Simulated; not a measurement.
# BeHg: what a guessed cell relaxes into

Where does this trial cell of BeHg go when cell and atoms are let free?

Program: an electronic-structure code. Level of theory: DFT PBE, scalar-relativistic, plane waves, PAW. These are calculated values, not measurements.

### Step 1. The system as given

The structure is tetragonal, space group P4/nmm (No. 129). Conventional cell: a = 3.976 Å, b = 3.976 Å, c = 17.000 Å, α = 90.00°, β = 90.00°, γ = 90.00°. Be (site symmetry -4m2) has 4 Hg at 2.47 Å and 4 Be at 2.81 Å as nearest neighbours. Hg (site symmetry 4mm) has 4 Be at 2.47 Å as nearest neighbours.

Coordinates:

```xyz
4
Lattice="3.9757 0.0000 0.0000 0.0000 3.9757 0.0000 0.0000 0.0000 17.0000" Properties=species:S:1:pos:R:3 pbc="T T F"
Be    0.0000    0.0000    8.5000
Be    1.9878    1.9878    8.5000
Hg    0.0000    1.9878    7.0379
Hg    1.9878    0.0000    9.9621
```

Recipe of the guess: species swapped into a sheet modelled on a layer of BeAs, with Hg on the As sites. Its size is a rough estimate.

It is a sheet, periodic along a and b, with vacuum along c; volumes and pressures of the box carry no meaning, and space groups named for it are those of the box.

### Step 2. A first look at the guess

Input file input.yaml:

```yaml
crystal:
  lattice:
    - [3.97568372, 0.0, 0.0]
    - [0.0, 3.97568372, 0.0]
    - [0.0, 0.0, 17.0]
  atoms:
    - { symbol: Be, position: [0.0, 0.0, 0.5] }
    - { symbol: Be, position: [0.5, 0.5, 0.5] }
    - { symbol: Hg, position: [0.0, 0.5, 0.41399302] }
    - { symbol: Hg, position: [0.5, 0.0, 0.58600698] }
  periodic: [true, true, false]
basis:
  ecutwfc: 420
kpoints:
  mp_grid: { grid: [4, 4, 1] }
hamiltonian:
  xc: pbe
scf:
  occupations: { method: gaussian, width: 0.1 }
  lower_state_search: "off"
output:
  forces: true
  stress: true
  eigenvalues: true
```

Started as:

```console
> dft run input.yaml --threads 1 --pin off --max-ram 2048MiB --backend cpu --events-out ev --progress --plain --runs-dir out
```

Log, shortened:

```text
Warning: crystal.periodic: the lattice vector that does not repeat stood 0.000° off the slab's normal, 17.000 Å along it as the deck builds it. The run solves the slab on a vector along the normal, 29.648 Å long, with every atom where it was (on the deck's vector they left 14.08 Å outside [...]
Warning: RAYON_NUM_THREADS=1 ignored (pool sized by the plan → 1); use --threads N
[...]
Pseudopotentials: kind: paw
Pseudopotential: Be, paw, valence charge 2, recommended cutoff 420 eV (normal), Be.paw
Pseudopotential: Hg, paw, valence charge 20, recommended cutoff 420 eV (normal), Hg.paw
Functional definition: PBE
[...]
Crystal: 4 atoms, lattice volume = 468.626 Å³
Basis set: ecut = 420 eV, 9179 PW (Γ), exchange–correlation on 54×54×400 points (8 copies of the dense FFT grid, shifted against one another)
[...]
SCF iter   8: F=-27809.060897 eV  HF=-27809.060897 eV  |F-HF|=7.84e-8  |Δ(HF+E_count)|=   2.61e-7  Δρ=1.93e-6  dr2=1.32e-8  ethr=2.27e-10  ⟨swp⟩=14.2  Hψ=928  notcnv=0
[...]
SCF converged after 8 iterations
Free energy (F): -27809.060897 eV
[...]
E sigma→0 (E₀):  -27809.052589 eV
Entropy (-TS):   -0.016616 eV (-4.154 meV/atom)
Fermi energy:    -4.282601 eV
[...]
--- Forces (eV/Å), atoms counted from 1 ---
  atom   1  Be     0.00000000     0.00000000    -0.00000000
  atom   2  Be     0.00000000     0.00000000    -0.00000000
  atom   3  Hg     0.00000000     0.00000000    -0.06263121
  atom   4  Hg     0.00000000     0.00000000     0.06263121
[...]
--- 2D stress c σ (N/m, compression-positive) ---
       -2.552031       0.000000       0.000000
        0.000000      -2.552031       0.000000
        0.000000       0.000000       0.000000
  P = ½ c Tr σ = -2.5520 N/m
--- Band table (eV; the first three rows and the last of 6) ---
[...]
  ° read free of the cell's end (the report's vacuum.weakly_bound_levels)
```

Run time: 3.6 s. Hardware: 1 thread of Intel Xeon 6975P-C (Granite Rapids), shared host; peak memory 0.6 GiB.

Read-out: largest force 0.06 eV/Å, gap on this mesh none (metal). A cheap, loose relaxation comes first.

(Continued in part 2 of 4.)
